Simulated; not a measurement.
Debugging a scan of ordered alloys across composition of V-Ta mixtures (the DFT code, driven from Python).

`v_alloy.py`:
```python
from collections import Counter
import warnings

import dft as az
import numpy as np


def bcc(first, a):
    return (
        az.Lattice.bcc(a)
        .space_group(231)
        .atom(first, [0, 0, 0])
        .primitive()
    )

A_FIRST, A_LAST = 3.03, 3.3


def solve(name, crystal):
    calc = (
        crystal.calculation()
        .basis(510)
        .functional(az.Functional.PBE)
        .scf(tolerance=1e-09)
        .kpoints(spacing=0.14)
        .occupations("gaussian", width=0.05)
        .spin("collinear")
        .band_table()
    )
    calc = calc.relax(force_tolerance=0.01, max_steps=30, cell=True)
    return calc.run()


def volume_per_atom(outcome):
    return abs(np.linalg.det(outcome.lattice.cell_ang)) / len(outcome.lattice.sites)


def counts(outcome):
    return Counter(site.symbol for site in outcome.lattice.sites)

warnings.simplefilter("ignore", az.DeckWarning)

phases = {}
for k in range(2 + 1):
    a = A_FIRST + (A_LAST - A_FIRST) * k / 2
    cell = bcc("V", a).conventional().resolved()
    sites = [site.position for site in cell.sites if site.symbol == "V"]
    for position in sites[:k]:
        cell = cell.substitution("Ta", at=position, replaces="V")
    phases[f"V{2 - k}Ta{k}"] = cell.resolved()
moments = {"V": 1.5}
phases = {name: cell.moments({e: v for e, v in moments.items() if e in cell.species()}) for name, cell in phases.items()}

done = {name: solve(name, crystal) for name, crystal in phases.items()}

# x is the share of the second element on the mixed sites; both end members stand on this same lattice
x = {name: counts(o)["Ta"] / (counts(o)["V"] + counts(o)["Ta"]) for name, o in done.items()}
first, last = min(x, key=x.get), max(x, key=x.get)
energy = {name: o.report["energy_sigma0_ev"] / len(o.lattice.sites) for name, o in done.items()}
volume = {name: volume_per_atom(o) for name, o in done.items()}
rows = []
for name in sorted(done, key=x.get):
    line = lambda table: (1 - x[name]) * table[first] + x[name] * table[last]
    rows.append((name, x[name], 1000 * (energy[name] - line(energy)), volume[name], 100 * (volume[name] / line(volume) - 1)))
print("| cell | x(Ta) | E_mix (meV/atom) | V (A^3/atom) | excess V (%) |")
print("| --- | --- | --- | --- | --- |")
for row in rows:
    print(f"| {row[0]} | {row[1]:.3f} | {row[2]:+.1f} | {row[3]:.3f} | {row[4]:+.2f} |")
```

```console
$ python v_alloy.py
Traceback (most recent call last):
  File "v_alloy.py", line 46, in <module>
    cell = bcc("V", a).conventional().resolved()
           ~~~^^^^^^^^
  File "v_alloy.py", line 11, in bcc
    .space_group(231)
     ~~~~~~~~~~~^^^^^
  ...
dft.errors.InputError: .space_group(231): the space groups are numbered 1 to 230, got 231  [crystal.space_group]
```
(Library frames cut from the traceback.)

Why does it end like this?

The fault: space groups are numbered 1 to 230. The change:

```diff
--- before
+++ after
@@ -10,3 +10,3 @@
         az.Lattice.bcc(a)
-        .space_group(231)
+        .space_group(229)
         .atom(first, [0, 0, 0])
```

After the fix:

```console
$ python v_alloy.py
RunWarning: the starting moments were not kept: the SCF closed with an absolute magnetisation of 4.8e-6 μB, where they sum to 3 μB in size (2 sites). That is at most 0.1 of that sum. Measured as dr2_m measures the in/out step, that magnetisation stands 6.7e-12 eV from none, at or under the dr2_threshold of 1.0e-9 eV: [...]
RunWarning: this spin-polarised run has no starting moment large enough to seed its density, so its SCF can try parallel moments of its own, which can die out, and starts no order whose moments cancel. Behind that start scf.lower_state_search: light tries no other order and makes no probe for moments, and off searches [...]
| cell | x(Ta) | E_mix (meV/atom) | V (A^3/atom) | excess V (%) |
| --- | --- | --- | --- | --- |
| V2Ta0 | 0.000 | +0.0 | 13.449 | +0.00 |
| V1Ta1 | 0.500 | +23.3 | 15.913 | +0.32 |
| V0Ta2 | 1.000 | +0.0 | 18.276 | +0.00 |
```
(Warnings from the package without file and line, shortened, repeats left out.)

The SCF didn't keep the moments it started from (some shrank, vanished or turned); what is printed is the state reached. Spin-orbit coupling, which matters for elements this heavy, is left out. These are small ordered cells, with both end members on the same lattice, which need not be their own; they aren't random solutions. Magnetic phases start from parallel moments and may not end in their lowest magnetic state. The cells are prototypes set up for this calculation and needn't exist. The script silences the warnings on its input, which a real study should read. Wall time of the script: 120 s on 1 thread of Arm Neoverse V2, on a shared host, peak memory 0.62 GiB.
